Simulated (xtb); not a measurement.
# singlet CH3BBr+: GFN1-xTB (etemp 100 K)

Aim: the solvation energy at fixed shape (GBSA, toluene) of singlet CH3BBr+ at GFN1-xTB (etemp 100 K), from 2 runs. 

The results are computed with xtb 6.7.1.

### Step 1. The molecule

The species is CH3BBr+ (6 atoms), meant as a singlet with charge +1. SMILES of the parent species: `C[B]Br`. The shape is that of a PBE0-D4/def2-TZVP optimisation. That shape belongs to the parent species and isn't relaxed for this state.

Bond lengths: C1–B2 1.542 Å, B2–Br3 1.890 Å, C1–H4 1.099 Å, C1–H5 1.094 Å, C1–H6 1.092 Å. Angles: C1–B2–Br3 126.3°, B2–C1–H4 106.3°, B2–C1–H5 113.4°, B2–C1–H6 112.9°, H4–C1–H5 107.2°, H4–C1–H6 106.6°, H5–C1–H6 109.9°.

### Step 2. A single-point energy at GFN1-xTB (etemp 100 K)

detailed.inp

```
$scc
   broydamp=0.05
   maxiterations=50
$end
```

geo.gen

```
6 C
 C B Br H
   1  1     -0.32040000      0.33730000     -0.31100000
   2  2      0.15760000     -1.05620000      0.14420000
   3  3      1.61680000     -1.41930000      1.28850000
   4  4     -1.02640000      0.68770000      0.45560000
   5  4      0.48500000      1.07600000     -0.36980000
   6  4     -0.87030000      0.31040000     -1.25360000
```

Started as:

```bash
xtb geo.gen --norestart --molden --etemp 100 -I detailed.inp --chrg 1 --gfn 1 > geo.out 2> xtb.err
```

The log of the run:

```text
* xtb version 6.7.1
[...]
          :  # basis functions                  24          :
[...]
          :  # electrons                        16          :
[...]
          :  Hamiltonian                  GFN1-xTB          :
[...]
          :  net charge                          1          :
          :  unpaired electrons                  0          :
[...]
   *** convergence criteria satisfied after 27 iterations ***
[...]
         ::                     SUMMARY                     ::
         :::::::::::::::::::::::::::::::::::::::::::::::::::::
         :: total energy              -8.505880979264 Eh    ::
         :: gradient norm              0.072683453421 Eh/a0 ::
         :: HOMO-LUMO gap              3.191057132282 eV    ::
         ::.................................................::
         :: SCC energy                -8.593227735034 Eh    ::
         :: -> electrostatic           0.138994243204 Eh    ::
         :: repulsion energy           0.088887937339 Eh    ::
         :: dispersion energy         -0.001541181569 Eh    ::
         :: halogen bond corr.         0.000000000000 Eh    ::
         :: add. restraining           0.000000000000 Eh    ::
         :: total charge               1.000000000000 e     ::
         :::::::::::::::::::::::::::::::::::::::::::::::::::::
[...]
         8        2.0000           -0.7324799             -19.9318 (HOMO)
         9                         -0.6152107             -16.7407 (LUMO)
[...]
     #   Z sym  total        # sym  WBO       # sym  WBO       # sym  WBO
 ---------------------------------------------------------------------------
     1   6      3.976 --     2      1.177     6      0.939     4      0.897
                             5      0.897
     2   5      2.864 --     3      1.532     1      1.177
     3  35      1.637 --     2      1.532
     4   1      0.978 --     1      0.897
     5   1      0.975 --     1      0.897
     6   1      0.979 --     1      0.939
 ---------------------------------------------------------------------------
[...]
          | TOTAL ENERGY               -8.505880979264 Eh   |
          | GRADIENT NORM               0.072683453421 Eh/α |
          | HOMO-LUMO GAP               3.191057132282 eV   |
           -------------------------------------------------
[...]
```

Standard error:

```text
normal termination of xtb
```

Run time: 0.026 s. Hardware: 1 thread of Arm Neoverse N1, shared host.

### Step 3. A single-point energy at GFN1-xTB (GBSA toluene, etemp 100 K)

input.inp

```
$scc
   broydamp=0.05
   temp=100
$end
```

geo.gen is that of step 2.

Started as:

```bash
xtb geo.gen --gfn 1 --sp --norestart --molden --iterations 50 --input input.inp --gbsa toluene -c 1 > xtb.out
```

The log of the run:

```text
* xtb version 6.7.1
[...]
      * Solvation model:               GBSA
        Solvent                        toluene
[...]
        Solvent mass                       9.2140E+01 g/mol
[...]
          :  # basis functions                  24          :
[...]
          :  # electrons                        16          :
[...]
          :  Hamiltonian                  GFN1-xTB          :
[...]
          :  net charge                          1          :
          :  unpaired electrons                  0          :
[...]
   *** convergence criteria satisfied after 27 iterations ***
[...]
         ::                     SUMMARY                     ::
         :::::::::::::::::::::::::::::::::::::::::::::::::::::
         :: total energy              -8.586218835908 Eh    ::
         :: w/o Gsasa/hb/shift        -8.580668509319 Eh    ::
         :: gradient norm              0.072026839498 Eh/a0 ::
         :: HOMO-LUMO gap              3.223897980172 eV    ::
         ::.................................................::
         :: SCC energy                -8.673565591678 Eh    ::
         :: -> electrostatic           0.139611533408 Eh    ::
         :: -> Gsolv                  -0.080739034934 Eh    ::
         ::    -> Gelec               -0.075188708345 Eh    ::
         ::    -> Gsasa               -0.009779099586 Eh    ::
         ::    -> Ghb                  0.000000000000 Eh    ::
         ::    -> Gshift               0.004228772997 Eh    ::
         :: repulsion energy           0.088887937339 Eh    ::
         :: dispersion energy         -0.001541181569 Eh    ::
         :: halogen bond corr.         0.000000000000 Eh    ::
[...]
         8        2.0000           -0.5840293             -15.8922 (HOMO)
         9                         -0.4655532             -12.6683 (LUMO)
[...]
     #   Z sym  total        # sym  WBO       # sym  WBO       # sym  WBO
 ---------------------------------------------------------------------------
     1   6      3.974 --     2      1.185     6      0.939     4      0.893
                             5      0.891
     2   5      2.848 --     3      1.500     1      1.185
     3  35      1.606 --     2      1.500
     4   1      0.977 --     1      0.893
     5   1      0.973 --     1      0.891
     6   1      0.980 --     1      0.939
 ---------------------------------------------------------------------------
[...]
          | TOTAL ENERGY               -8.586218835908 Eh   |
          | GRADIENT NORM               0.072026839498 Eh/α |
          | HOMO-LUMO GAP               3.223897980172 eV   |
           -------------------------------------------------
[...]
```

Standard error:

```text
normal termination of xtb
```

Run time: 0.026 s. Hardware: 1 thread of Arm Neoverse N1, shared host.

### Step 4. Outcome

Level: GFN1-xTB (etemp 100 K).

```
                                        quantity          value
                         gas phase: total energy    -8.50588 Eh
                          gas phase: HOMO energy      -19.93 eV
                          gas phase: LUMO energy      -16.74 eV
                        gas phase: HOMO–LUMO gap        3.19 eV
                    gas phase: dispersion energy   -4.05 kJ/mol
                     GBSA, toluene: total energy    -8.58622 Eh
                      GBSA, toluene: HOMO energy      -15.89 eV
                      GBSA, toluene: LUMO energy      -12.67 eV
                    GBSA, toluene: HOMO–LUMO gap        3.22 eV
                GBSA, toluene: dispersion energy   -4.05 kJ/mol
       GBSA, toluene: solvent term in the energy  -212.0 kJ/mol
energy change from gas to solvent at fixed shape      -2.186 eV
```

**Reading.** The solvent model (GBSA, toluene) lowers the energy by 2.19 eV (−211 kJ/mol) at the same shape. Mulliken charges (GBSA, toluene) run from -0.12 on C1 to +0.56 on B2.
